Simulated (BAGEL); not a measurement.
# CH2GaNO (GaH2(NCO)) at HF/3-21G (density fitting with qzvpp-jkfit)

What is the energy change on altering one bond length of CH2GaNO (GaH2(NCO)) at HF/3-21G (density fitting with qzvpp-jkfit)? 

Program for the calculation: BAGEL 1.2.2.

8 further runs of the same task are left out: 6 that didn't finish, 2 set aside as unsound or not needed.

## 1. The structure to begin with

CH2GaNO has 6 atoms, charge 0, and is taken as a singlet. SMILES: `[H][Ga]([H])[N]=C=O`. The shape comes from GFN2-xTB, which is rough for such elements, and wasn't checked as a minimum.

Bond lengths: Ga1–N4 1.821 Å, N4–C5 1.197 Å, C5–O6 1.155 Å, Ga1–H2 1.546 Å, Ga1–H3 1.545 Å. Angles: Ga1–N4–C5 178.4°, N4–C5–O6 179.9°, H2–Ga1–N4 116.8°, H3–Ga1–N4 116.6°, H2–Ga1–H3 126.6°.

## 2. The energy at HF/3-21G (density fitting with qzvpp-jkfit)

hf.json reads:

```json
{ "bagel" : [

{
  "title" : "molecule",
  "basis" : "3-21g",
  "df_basis" : "qzvpp-jkfit",
  "angstrom" : true,
  "geometry" : [
    { "atom" : "Ga", "xyz" : [    0.634050,    1.100680,   -0.000710 ] },
    { "atom" : "H", "xyz" : [    2.176110,    1.007170,    0.048140 ] },
    { "atom" : "H", "xyz" : [   -0.210390,    2.394530,   -0.031980 ] },
    { "atom" : "N", "xyz" : [   -0.282780,   -0.472230,   -0.021410 ] },
    { "atom" : "C", "xyz" : [   -0.872970,   -1.513430,   -0.004830 ] },
    { "atom" : "O", "xyz" : [   -1.444020,   -2.516730,    0.010780 ] }
  ]
},
{ "title" : "hf" },
{ "title" : "print", "file" : "orbitals.molden", "orbitals" : true }

]}
```

Command:

```
$ BAGEL_NUM_THREADS=1 BAGEL hf.json > hf.out
```

What it wrote:

```text
* using 1 threads per process

  ===============================================================
  ===============================================================

  *** Geometry ***

  { "atom" : "Ga", "xyz" : [      1.198181,      2.079984,     -0.001342 ] },
  { "atom" : "H", "xyz" : [      4.112252,      1.903275,      0.090971 ] },
  { "atom" : "H", "xyz" : [     -0.397579,      4.525006,     -0.060433 ] },
  { "atom" : "N", "xyz" : [     -0.534377,     -0.892385,     -0.040459 ] },
  { "atom" : "C", "xyz" : [     -1.649674,     -2.859968,     -0.009127 ] },
  { "atom" : "O", "xyz" : [     -2.728802,     -4.755930,      0.020371 ] },

  Number of auxiliary basis functions:      531

  Since a DF basis is specified, we compute 2- and 3-index integrals:
    o Being stored without compression. Storage requirement is 0.012 GB

  Number of basis functions:       53
  Number of electrons      :       54

    * METHOD: MOLECULE                             0.22

  *** RHF ***

  === Nuclear Repulsion ===
   207.5974570680

      * DIIS with orbital gradients will be used.

  === RHF iteration (3-21g) ===
      0      -2081.13785359          0.02618490           0.05
      1      -2081.23514530          0.01647651           0.05
      2      -2081.28109708          0.00128880           0.05
      3      -2081.28189123          0.00024665           0.05
      4      -2081.28191573          0.00008866           0.05
      5      -2081.28191902          0.00005444           0.05
      6      -2081.28191997          0.00002077           0.05
      7      -2081.28192040          0.00000755           0.05
      8      -2081.28192048          0.00000267           0.05
      9      -2081.28192048          0.00000130           0.05
     10      -2081.28192049          0.00000031           0.05
     11      -2081.28192049          0.00000008           0.05
     12      -2081.28192049          0.00000003           0.05
     13      -2081.28192049          0.00000002           0.05
     14      -2081.28192049          0.00000000           0.05
    * SCF iteration converged.

    * Permanent dipole moment:
           (   -0.588125,    -1.009369,    -0.005549) a.u.

    * METHOD: HF                                   0.86

    * METHOD: PRINT                                0.01

  ===============================================================
```

It took 1.2 s on 1 thread of Arm Neoverse V1, shared host; peak memory 0.094 GiB.

## 3. The distorted shape, same level

job.json reads:

```json
{ "bagel": [

{
  "title": "molecule",
  "basis": "3-21g",
  "df_basis": "qzvpp-jkfit",
  "angstrom": "true",
  "geometry": [
    { "atom": "Ga", "xyz": [       0.719700,       1.251161,      -0.003051 ] },
    { "atom": "H", "xyz": [       2.261760,       1.157651,       0.045799 ] },
    { "atom": "H", "xyz": [      -0.124740,       2.545011,      -0.034321 ] },
    { "atom": "N", "xyz": [      -0.197130,      -0.321749,      -0.023751 ] },
    { "atom": "C", "xyz": [      -0.787320,      -1.362949,      -0.007171 ] },
    { "atom": "O", "xyz": [      -1.444020,      -2.516730,       0.010780 ] }
  ]
},

{
  "title": "hf"
},

{
  "title": "print",
  "file": "orbitals.molden",
  "orbitals": "true"
}

]}
```

Command:

```
$ BAGEL_NUM_THREADS=1 BAGEL job.json > job.out
```

What it wrote:

```text
* using 1 threads per process

  ===============================================================
  ===============================================================

  *** Geometry ***

  { "atom" : "Ga", "xyz" : [      1.360036,      2.364352,     -0.005766 ] },
  { "atom" : "H", "xyz" : [      4.274107,      2.187643,      0.086548 ] },
  { "atom" : "H", "xyz" : [     -0.235724,      4.809374,     -0.064857 ] },
  { "atom" : "N", "xyz" : [     -0.372522,     -0.608017,     -0.044883 ] },
  { "atom" : "C", "xyz" : [     -1.487819,     -2.575600,     -0.013551 ] },
  { "atom" : "O", "xyz" : [     -2.728802,     -4.755930,      0.020371 ] },

  Number of auxiliary basis functions:      531

  Since a DF basis is specified, we compute 2- and 3-index integrals:
    o Being stored without compression. Storage requirement is 0.012 GB

  Number of basis functions:       53
  Number of electrons      :       54

    * METHOD: MOLECULE                             0.22

  *** RHF ***

  === Nuclear Repulsion ===
   202.5565975786

      * DIIS with orbital gradients will be used.

  === RHF iteration (3-21g) ===
      0      -2081.08607882          0.02828439           0.05
      1      -2081.17301447          0.02113985           0.05
      2      -2081.25074273          0.00223895           0.05
      3      -2081.25192468          0.00134947           0.05
      4      -2081.25239412          0.00031241           0.05
      5      -2081.25242258          0.00010866           0.05
      6      -2081.25242948          0.00004782           0.05
      7      -2081.25243112          0.00000947           0.05
      8      -2081.25243120          0.00000526           0.05
      9      -2081.25243122          0.00000301           0.05
     10      -2081.25243122          0.00000110           0.05
     11      -2081.25243123          0.00000035           0.05
     12      -2081.25243123          0.00000012           0.05
     13      -2081.25243123          0.00000004           0.05
     14      -2081.25243123          0.00000003           0.05
     15      -2081.25243123          0.00000001           0.05
    * SCF iteration converged.

    * Permanent dipole moment:
           (   -0.880470,    -1.521568,     0.000000) a.u.

    * METHOD: HF                                   0.92

    * METHOD: PRINT                                0.01

  ===============================================================
```

It took 1.3 s on 1 thread of Arm Neoverse V1, shared host; peak memory 0.094 GiB.

## 4. What came out

Level: HF/3-21G (density fitting with qzvpp-jkfit).

| quantity | value |
| --- | --- |
| first shape: total energy | -2081.28192 Eh |
| first shape: dipole moment | 2.97 D |
| first shape: HOMO energy | -10.89 eV |
| first shape: LUMO energy | 0.99 eV |
| first shape: HOMO–LUMO gap | 11.88 eV |
| distorted shape: total energy | -2081.25243 Eh |
| distorted shape: dipole moment | 4.47 D |
| distorted shape: HOMO energy | -11.10 eV |
| distorted shape: LUMO energy | 0.64 eV |
| distorted shape: HOMO–LUMO gap | 11.75 eV |
| energy change with the C5–O6 bond stretched from 1.155 to 1.328 Å | 0.802 eV |

**Reading.** With the C5–O6 bond stretched from 1.155 to 1.328 Å the energy rises by 0.80 eV (18.5 kcal/mol). The first shape isn't relaxed at this level, so the change isn't measured from a minimum.
